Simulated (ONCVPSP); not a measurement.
**An ONCV potential for As, from input to tests**

Do these settings give a usable potential? It is generated, then checked for transferability, scattering, ghosts and hardness.

The numbers are computed with ONCVPSP 4.0.1 (PBEsol, scalar-relativistic, spin-unpolarised reference atom).

### Step 1. The atom and the settings

Typed settings, in words:

```json
{
  "element": "arsenic (As, Z = 33)",
  "type": "optimised norm-conserving Vanderbilt (ONCV)",
  "frozen core": "[Ne]",
  "valence charge": "23",
  "reference configuration": "3s2 3p6 3d10 4s2 4p3",
  "partial waves": "3s+4s: rc 0.90 bohr, ncon 5, nbas 8, qcut 17.4 1/bohr, 2 projectors; 3p+4p: rc 1.20 bohr, ncon 4, nbas 7, qcut 13.4 1/bohr, 2 projectors; 3d: rc 0.95 bohr, ncon 4, nbas 9, qcut 15.2 1/bohr, 3 projectors, debl 1.4 Ha",
  "local potential": "polynomial inside 0.65 bohr (lpopt 5, dvloc0 0 Ha)",
  "core correction": "Teter function, fcfact 3.5, rcfact 1.65"
}
```

The outer shells as boxes (Hund's rule for the drawing; the calculation is spin-unpolarised):

```
[Ne] core
3s [↑↓]
3p [↑↓][↑↓][↑↓]
3d [↑↓][↑↓][↑↓][↑↓][↑↓]
4s [↑↓]
4p [↑ ][↑ ][↑ ]
```

### Step 2. The generation run

The input, As.dat:

```
# ATOM AND REFERENCE CONFIGURATION
# atsym  z   nc   nv     iexc    psfile
  As 33.00    3    5  -116133      upf
#
#   n    l    f
    1    0    2.00
    2    0    2.00
    2    1    6.00
    3    0    2.00
    3    1    6.00
    3    2   10.00
    4    0    2.00
    4    1    3.00
#
# PSEUDOPOTENTIAL AND OPTIMIZATION
# lmax
    2
#
#   l,   rc,      ep,       ncon, nbas, qcut
    0    0.90    0.00    5    8   17.40
    1    1.20    0.00    4    7   13.40
    2    0.95    0.00    4    9   15.20
#
# LOCAL POTENTIAL
# lloc, lpopt,  rc(5),   dvloc0
    4    5    0.65    0.00
#
# VANDERBILT-KLEINMAN-BYLANDER PROJECTORs
# l, nproj, debl
    0    2    1.70
    1    2    0.30
    2    3    1.40
#
# MODEL CORE CHARGE
# icmod, fcfact, rcfact
    3    3.50    1.65
#
# LOG DERIVATIVE ANALYSIS
# epsh1, epsh2, depsh
   -8.00    5.00    0.04
#
# OUTPUT GRID
# rlmax, drl
    6.00    0.01
#
# TEST CONFIGURATIONS
# ncnf
    4
# nvcnf
#   n    l    f
    5
    3    0    2.00
    3    1    6.00
    3    2   10.00
    4    0    2.00
    4    1    2.00
#
    5
    3    0    2.00
    3    1    6.00
    3    2   10.00
    4    0    2.00
    4    1    1.00
#
    5
    3    0    2.00
    3    1    6.00
    3    2   10.00
    4    0    2.00
    4    1    0.00
#
    5
    3    0    2.00
    3    1    6.00
    3    2    9.00
    4    0    2.00
    4    1    4.00
#
```

Run with:

```
$ oncvpsp.x < As.dat > As.out
```

What the program wrote to As.out (without the consistency checks and plot data):

```text
ONCVPSP  (Optimized Norm-Conservinng Vanderbilt PSeudopotential)
scalar-relativistic version 4.0.1

#   n    l    f        energy (Ha)
    1    0    2.00    -4.3033646E+02
    2    0    2.00    -5.4593339E+01
    2    1    6.00    -4.7884185E+01
    3    0    2.00    -6.9789104E+00
    3    1    6.00    -4.9048089E+00
    3    2   10.00    -1.4935959E+00
    4    0    2.00    -5.3298506E-01
    4    1    3.00    -1.9096982E-01

Reference configufation results
  iterations    24
  all-electron total energy (Ha)   -2.25920662D+03

Begin loop to  construct optimized pseudo wave functions
and semi-local pseudopoentials for all angular momenta

Calculating optimized projector #   1

 for l=   0

    Fraction of norm inside rc  0.904838
    Optimizing pswf for qcut=  17.40 a_B^-1,  ecut= 151.40 Ha
    Residual kinetic energy error=  5.06D-07 Ha

    Energy error per electron        Cutoff
         Ha          eV             Ha
         0.01000     0.27211       85.99
         0.00100     0.02721      106.50
         0.00010     0.00272      122.93
         0.00001     0.00027      135.92

Calculating optimized projector #   2

 for l=   0

    Fraction of norm inside rc  0.045748
    Optimizing pswf for qcut=  17.40 a_B^-1,  ecut= 151.40 Ha
    Residual kinetic energy error=  1.27D-07 Ha

    Energy error per electron        Cutoff
         Ha          eV             Ha
         0.01000     0.27211       66.98
         0.00100     0.02721       92.20
         0.00010     0.00272      112.57
         0.00001     0.00027      128.74

Calculating optimized projector #   1

 for l=   1

    Fraction of norm inside rc  0.974477
    Optimizing pswf for qcut=  13.41 a_B^-1,  ecut=  89.86 Ha
    Residual kinetic energy error=  4.55D-08 Ha

    Energy error per electron        Cutoff
         Ha          eV             Ha
         0.01000     0.27211       47.94
         0.00100     0.02721       59.09
         0.00010     0.00272       68.56
         0.00001     0.00027       75.99

Calculating optimized projector #   2

 for l=   1

    Fraction of norm inside rc  0.054605
    Optimizing pswf for qcut=  13.41 a_B^-1,  ecut=  89.86 Ha
    Residual kinetic energy error=  1.90D-08 Ha

    Energy error per electron        Cutoff
         Ha          eV             Ha
         0.01000     0.27211       35.64
         0.00100     0.02721       49.37
         0.00010     0.00272       61.12
         0.00001     0.00027       71.22

WARNING wellstate: negative energy specified for n= 4 l=  2
WARNING scattering state with energy  0.25000000
WARNING will be used for the first projector

   Wellstate for l =  2  n =  4
     eigenvalue =   0.2500
     asymptotic potential =   0.7500
     half-point radius =  6.1176

   Wellstate for l =  2  n =  5
     eigenvalue =   1.6500
     asymptotic potential =   2.1500
     half-point radius =  3.6074

Calculating optimized projector #   1

 for l=   2

    Fraction of norm inside rc  0.818272
    Optimizing pswf for qcut=  15.21 a_B^-1,  ecut= 115.73 Ha
    Residual kinetic energy error=  7.14D-05 Ha

    Energy error per electron        Cutoff
         Ha          eV             Ha
         0.01000     0.27211       88.97
         0.00100     0.02721      102.22
         0.00010     0.00272      114.41
         0.00001     0.00027      323.73

Calculating optimized projector #   2

 for l=   2

    Fraction of norm inside rc  0.016016
    Optimizing pswf for qcut=  15.21 a_B^-1,  ecut= 115.73 Ha
    Residual kinetic energy error=  5.27D-06 Ha

    Energy error per electron        Cutoff
         Ha          eV             Ha
         0.01000     0.27211       64.38
         0.00100     0.02721       84.98
         0.00010     0.00272      100.69
         0.00001     0.00027      112.38

Calculating optimized projector #   3

 for l=   2

    Fraction of norm inside rc  0.034627
    Optimizing pswf for qcut=  15.21 a_B^-1,  ecut= 115.73 Ha
    Residual kinetic energy error=  3.02D-05 Ha

    Energy error per electron        Cutoff
         Ha          eV             Ha
         0.01000     0.27211       77.12
         0.00100     0.02721       95.59
         0.00010     0.00272      109.30
         0.00001     0.00027      136.83

Construct Vanderbilt / Kleinmman-Bylander projectors

B matrix Hermiticity error, ll=   0
   1   2    1.3522E-03

  Orthonormal projector coefficients  3.9973E+01  3.1847E+00

B matrix Hermiticity error, ll=   1
   1   2    6.4608E-04

  Orthonormal projector coefficients -1.5307E+01  6.6063E+00

B matrix Hermiticity error, ll=   2
   1   2    1.4944E-04
   1   3   -4.1850E-04
   2   3    3.2628E-05

  Orthonormal projector coefficients -9.1511E+01 -1.2602E+01 -4.7346E+00

Model core correction analysis
  based on d2Exc/dn_idn_j

d2excae - all-electron derivatives

   -4.684883D-02   -4.421283D-02   -3.658626D-02   -3.134586D-03
   -1.582494D-03
   -4.421295D-02   -4.322545D-02   -3.618155D-02   -3.619752D-03
   -1.819943D-03
   -3.658652D-02   -3.618171D-02   -3.582505D-02   -6.031872D-03
   -3.006464D-03
   -3.134544D-03   -3.619663D-03   -6.031519D-03   -3.106488D-02
   -2.420341D-02
   -1.582509D-03   -1.819949D-03   -3.006420D-03   -2.420363D-02
   -2.482947D-02

d2excps - pseudofunction derivatives with no core correction

   -4.731735D-02   -4.563310D-02   -4.152837D-02   -3.336649D-03
   -1.747907D-03
   -4.563313D-02   -4.441937D-02   -4.026022D-02   -3.854354D-03
   -1.946240D-03
   -4.152851D-02   -4.026032D-02   -3.805398D-02   -6.294174D-03
   -3.143735D-03
   -3.336605D-03   -3.854269D-03   -6.293825D-03   -3.108468D-02
   -2.422207D-02
   -1.747921D-03   -1.946250D-03   -3.143693D-03   -2.422229D-02
   -2.483993D-02

rms 2nd derivative error    1.931014E-03

rmatch, rhocmatch    0.2985  131.2339

Teter function model core charge with specified parameters

d2excps - pseudofunction derivatives with core correction

   -4.305297D-02   -4.125706D-02   -3.829339D-02   -2.926804D-03
   -1.494350D-03
   -4.125711D-02   -3.984429D-02   -3.705929D-02   -3.427829D-03
   -1.677085D-03
   -3.829349D-02   -3.705933D-02   -3.548071D-02   -5.989232D-03
   -2.962685D-03
   -2.926746D-03   -3.427727D-03   -5.988877D-03   -3.104614D-02
   -2.419769D-02
   -1.494355D-03   -1.677084D-03   -2.962640D-03   -2.419791D-02
   -2.482421D-02

rms 2nd derivative error    1.428649E-03

Pseudoatom total energy -326.925162

Diagnostic tests using Vanderbilt-Kleinman-Bylander pseudopotentials
  1 or more projectors used as specified by nproj input data

   l    rcore       rmatch      e in        delta e   norm test  slope test

   0   0.9027025   0.9301105  -6.9789104   0.0000368   1.0003211   1.0003246
   0   0.9027025   0.9301105  -0.5329851   0.0000388   1.0001356   1.0001020

   1   1.2029503   1.2394745  -4.9048089  -0.0004708   1.0006475   1.0005684
   1   1.2029503   1.2394745  -0.1909698  -0.0000198   0.9998992   1.0000788

   2   0.9526348   0.9815589  -1.4935959  -0.0000484   1.0002447   1.0002706
   2   0.9526348   0.9815589   0.2500000  -0.0000123   1.0004395   1.0004395
   2   0.9526348   0.9815589   1.6500000   0.0000294   1.0005157   1.0005157

 Testing for bound ghosts
   n   l    E NL Schr. Eq   E Basis Diag.   E Cutoff

   1   0       -6.978874       -6.978863    323.49
   2   0       -0.532946       -0.239149    323.49

   2   1       -4.905280       -4.905277    155.33
   3   1       -0.190990       -0.050772    155.33

   3   2       -1.493644       -1.491897    611.20

 Testing for highly-localized positive-energy ghosts
       l    <radius>/rc     E Basis Diag.   E Cutoff

Test configuration 0

   n   l     f        eae           eps        diff
   1   0  2.0000 -430.33645609
   2   0  2.0000  -54.59333899
   2   1  6.0000  -47.88418540
   3   0  2.0000   -6.97891045   -6.97887362    3.68D-05
   3   1  6.0000   -4.90480894   -4.90527977   -4.71D-04
   3   2 10.0000   -1.49359592   -1.49364432   -4.84D-05
   4   0  2.0000   -0.53298506   -0.53294622    3.88D-05
   4   1  3.0000   -0.19096982   -0.19098965   -1.98D-05

    Total energies and differences
      AE_ref= -2.25920662D+03  AE_tst= -2.25920662D+03  dif=  0.00D+00
      PS_ref= -3.26925162D+02  PS_tst= -3.26925162D+02  dif=  1.46D-11
      PSP excitation error= -1.46D-11

Test configuration 1

   n   l     f        eae           eps        diff
   1   0  2.0000 -430.70007122
   2   0  2.0000  -54.95402540
   2   1  6.0000  -48.24525576
   3   0  2.0000   -7.33851464   -7.33853179   -1.71D-05
   3   1  6.0000   -5.26437289   -5.26487553   -5.03D-04
   3   2 10.0000   -1.85242548   -1.85253848   -1.13D-04
   4   0  2.0000   -0.85928805   -0.85925718    3.09D-05
   4   1  2.0000   -0.49084431   -0.49087511   -3.08D-05

    Total energies and differences
      AE_ref= -2.25920662D+03  AE_tst= -2.25887006D+03  dif=  3.37D-01
      PS_ref= -3.26925162D+02  PS_tst= -3.26588530D+02  dif=  3.37D-01
      PSP excitation error= -7.24D-05

Test configuration 2

   n   l     f        eae           eps        diff
   1   0  2.0000 -431.13499770
   2   0  2.0000  -55.38271398
   2   1  6.0000  -48.67472718
   3   0  2.0000   -7.76472608   -7.76484895   -1.23D-04
   3   1  6.0000   -5.69044012   -5.69100399   -5.64D-04
   3   2 10.0000   -2.27687320   -2.27710551   -2.32D-04
   4   0  2.0000   -1.23077025   -1.23074443    2.58D-05
   4   1  1.0000   -0.83408751   -0.83412644   -3.89D-05

    Total energies and differences
      AE_ref= -2.25920662D+03  AE_tst= -2.25821072D+03  dif=  9.96D-01
      PS_ref= -3.26925162D+02  PS_tst= -3.25929053D+02  dif=  9.96D-01
      PSP excitation error= -2.06D-04

Test configuration 3

   n   l     f        eae           eps        diff
   1   0  2.0000 -431.62955638
   2   0  2.0000  -55.86714637
   2   1  6.0000  -49.16040720
   3   0  2.0000   -8.24496908   -8.24526601   -2.97D-04
   3   1  6.0000   -6.17039399   -6.17106205   -6.68D-04
   3   2 10.0000   -2.75414620   -2.75456826   -4.22D-04
   4   0  2.0000   -1.63395919   -1.63393668    2.25D-05

    Total energies and differences
      AE_ref= -2.25920662D+03  AE_tst= -2.25719190D+03  dif=  2.01D+00
      PS_ref= -3.26925162D+02  PS_tst= -3.24910043D+02  dif=  2.02D+00
      PSP excitation error= -3.96D-04

Test configuration 4

   n   l     f        eae           eps        diff
   1   0  2.0000 -430.80860478
   2   0  2.0000  -55.11584527
   2   1  6.0000  -48.40251638
   3   0  2.0000   -7.39720024   -7.39667379    5.26D-04
   3   1  6.0000   -5.31435743   -5.31341600    9.41D-04
   3   2  9.0000   -1.88598438   -1.87756160    8.42D-03
   4   0  2.0000   -0.61574159   -0.61585424   -1.13D-04
   4   1  4.0000   -0.23746605   -0.23749493   -2.89D-05

    Total energies and differences
      AE_ref= -2.25920662D+03  AE_tst= -2.25773315D+03  dif=  1.47D+00
      PS_ref= -3.26925162D+02  PS_tst= -3.25455116D+02  dif=  1.47D+00
      PSP excitation error=  3.43D-03
```

Run time: 4.2 s. Hardware: 1 thread of AMD EPYC 9R45, shared host.

The projector energies used in the d channel were -1.494, 0.250, 1.650 Ha; the program set a typed value aside.

Partial waves on a coarse radial grid (AE all-electron, PS pseudo):

```csv
r (bohr),3p AE,3p PS
0.060,-0.5396,0.0473
0.120,-0.7189,0.1820
0.180,-0.3733,0.3833
0.240,0.1606,0.6216
0.300,0.6572,0.8630
0.360,1.0263,1.0762
0.420,1.2535,1.2369
0.480,1.3587,1.3319
0.540,1.3734,1.3601
0.600,1.3267,1.3300
0.660,1.2415,1.2551
0.720,1.1357,1.1519
0.780,1.0213,1.0348
0.840,0.9066,0.9155
0.900,0.7966,0.8012
0.960,0.6942,0.6960
1.020,0.6010,0.6013
1.080,0.5175,0.5173
1.140,0.4435,0.4433
1.200,0.3788,0.3786
1.260,0.3225,0.3223
1.320,0.2738,0.2736
1.380,0.2319,0.2318
1.440,0.1961,0.1960
1.500,0.1655,0.1654
1.560,0.1395,0.1394
```

Densities times 4π (e/bohr³); a dash where the program caps the true core:

```csv
r (bohr),pseudo valence,true core,model core
0.060,6.326,–,438.2
0.180,51.59,–,299.4
0.300,128.7,128,135.6
0.420,156.7,10.53,37.64
0.540,114.9,0.8131,5.33
0.660,61.64,0.06078,0.1932
0.780,29.57,0.004605,0.006228
0.900,14.66,0.0003486,0.003269
1.020,7.8,2.702e-05,0.0001795
1.140,4.522,2.096e-06,0.000231
1.260,2.906,1.629e-07,1.196e-05
1.380,2.052,0,3.058e-05
1.500,1.555,0,0
```

### Step 3. The configuration tests of the same run

The tests as a table, with energies relative to 3s2 3p6 3d10 4s2 4p3.

| valence configuration | charge | ΔE all-electron (eV) | error AE − PS (meV) |
| --- | --- | --- | --- |
| 3s2 3p6 3d10 4s2 4p2 | +1 | 9.158 | -2.0 |
| 3s2 3p6 3d10 4s2 4p1 | +2 | 27.100 | -5.6 |
| 3s2 3p6 3d10 4s2 4p0 | +3 | 54.823 | -11 |
| 3s2 3p6 3d9 4s2 4p4 | 0 | 40.095 | +93 |

### Step 4. Scattering by logarithmic derivatives

Taken from the files of the generation run. The phase is arctan(r·R′/R) of the radial function R, unwrapped, with energies in Ha. A pole is an energy at which the radial function vanishes at the test radius. The pseudo phase is shifted by a multiple of π to meet the all-electron one at the reference energy. Levels narrower than the energy grid can be missing from the poles. The last column is the largest difference on the grid between −0.5 and +0.5 Ha.

```tsv
channel	radius (bohr)	reference (Ha)	poles AE	poles PS	window around the reference with phases within 0.05 rad (Ha)	largest difference near zero (rad)
s	0.91	-0.53	-5.00	-5.00	the whole range	0.000
p	1.22	-0.19	-4.52	-4.52	the whole range	0.000
d	0.96	-1.49	0.10	0.10	the whole range	0.000
```

Phases (rad) along the scan:

```csv
E (Ha),p AE,p PS,d AE,d PS
-7.96,1.228,1.229,1.177,1.177
-7.24,1.174,1.174,1.141,1.141
-6.52,1.065,1.065,1.094,1.094
-5.80,0.694,0.694,1.029,1.029
-5.08,-1.117,-1.118,0.932,0.932
-4.36,-1.626,-1.626,0.774,0.774
-3.64,-1.769,-1.769,0.483,0.483
-2.92,-1.859,-1.860,-0.072,-0.072
-2.20,-1.945,-1.946,-0.754,-0.754
-1.48,-2.048,-2.048,-1.182,-1.182
-0.76,-2.193,-2.193,-1.409,-1.409
-0.04,-2.424,-2.424,-1.548,-1.548
0.68,-2.814,-2.814,-1.649,-1.649
1.40,-3.366,-3.366,-1.733,-1.733
2.12,-3.847,-3.847,-1.814,-1.814
2.84,-4.141,-4.141,-1.902,-1.902
3.56,-4.314,-4.314,-2.007,-2.007
4.28,-4.423,-4.424,-2.147,-2.147
5.00,-4.498,-4.499,-2.350,-2.350
```

### Step 5. Plane-wave cutoff and ghosts

Read off the output, the cutoffs (Ha) at which the residual kinetic energy of the hardest occupied pseudo-wave falls to 1 and 0.1 mHa per electron: 106 Ha and 123 Ha.

The program's own ghost test: no bound ghost flagged; no localised positive-energy state flagged.

Cutoff (Ha) at which the first wave of each channel reaches a given error (Ha per electron):

```csv
error,s,p,d
1.0e-02,86.0,47.9,89.0
3.2e-03,96.7,53.8,96.0
1.0e-03,106.5,59.1,102.2
3.2e-04,115.2,63.9,107.5
1.0e-04,122.9,68.6,114.4
3.2e-05,129.9,72.4,178.8
1.0e-05,135.9,76.0,323.7
```

### Step 6. Outcome

```
                                                quantity                             value
  cutoffs for 1 and 0.1 mHa per electron, occupied waves                 106 Ha and 123 Ha
                                            bound ghosts                        none found
                                          GHOST(+) flags                none at low energy
                       largest miss of a reference level                       13 meV (3p)
                            largest test error (AE − PS)  +93 meV, for 3s2 3p6 3d9 4s2 4p4
largest phase difference near zero energy, channels read                         0.000 rad
 rms error of d²Exc/dn², without and with the model core                 1.93 and 1.43 mHa
                 projector energies reset by the program        d: -1.494, 0.250, 1.650 Ha
```

**Reading.** The worst unpolarised test, 3s2 3p6 3d9 4s2 4p4, is off by 93 meV on 40.1 eV; by total energies transferability rates as fair. By its cutoff, 106 Ha for the looser tolerance, it is very hard. No bound ghost shows below the valence levels. Near zero energy the phases of the channels with partial waves agree within 0.001 rad. All of this concerns the isolated atom, not yet a solid.
